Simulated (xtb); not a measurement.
# A xtb job on Si2H5SF (SMILES F[SiH2]S[SiH3])

Wanted: an optimisation with harmonic vibrations of Si2H5SF.

The results are computed with xtb 6.7.1.

6 further runs of the same task are left out: 2 that didn't finish, 4 set aside as unsound or not needed.

## Step 1: Starting point

The species is Si2H5SF (9 atoms), meant as a singlet with charge 0. SMILES: `F[SiH2]S[SiH3]`. At this shape a bond of the SMILES string is far longer than usual. The run starts from this shape.

Bond lengths: F1–Si2 1.610 Å, Si2–S3 2.132 Å, S3–Si4 2.156 Å, Si2–H5 1.443 Å, Si2–H6 1.449 Å, Si4–H8 1.456 Å, Si4–H9 1.459 Å. Angles: F1–Si2–S3 108.8°, Si2–S3–Si4 103.5°, F1–Si2–H5 107.0°, F1–Si2–H6 103.9°, S3–Si2–H5 106.6°, S3–Si2–H6 111.7°, S3–Si4–H8 108.5°, S3–Si4–H9 107.7°, H5–Si2–H6 118.4°, H8–Si4–H9 111.4°.

## Step 2: The input as written

xcontrol

```
$opt
   microcycle=10
$thermo
   sthr=100
   scale=0.97
$scc
   maxiterations=60
$end
```

coord

```
$coord angs
    -2.0867850     2.0416070    -1.7606320  F
    -0.6915250     2.5883770    -1.1724620  Si
     0.5137050     0.9247670    -0.6029820  S
    -0.8514350    -0.3339430     0.4932480  Si
    -0.0026250     3.2425670    -2.2584020  H
    -1.0847150     3.3832570    -0.0266020  H
     0.8318100    -2.5911900     1.2032900  H
    -1.9554550    -0.6918130    -0.3852020  H
    -1.3173650     0.4190970     1.6523580  H
$end
```

On the command line:

```bash
$ xtb missing_coord --json --ohess tight --cycles 30 --input xcontrol --gfn 2 > coord.out
```

The log of the run:

```text
########################################################################
[ERROR] Program stopped due to fatal error
-2- Command line argument parsing failed
-1- prog_main: No input file given, so there is nothing to do
########################################################################
```

Standard error:

```text
ERROR STOP
Error termination. Backtrace:
abnormal termination of xtb
```

Wall time 0.018 s (1 thread of Arm Neoverse V2, shared host).

## Step 3: What went wrong

The input was rejected.

The log says `2- Command line argument parsing failed`. The fault: a file that the run needs isn't there.
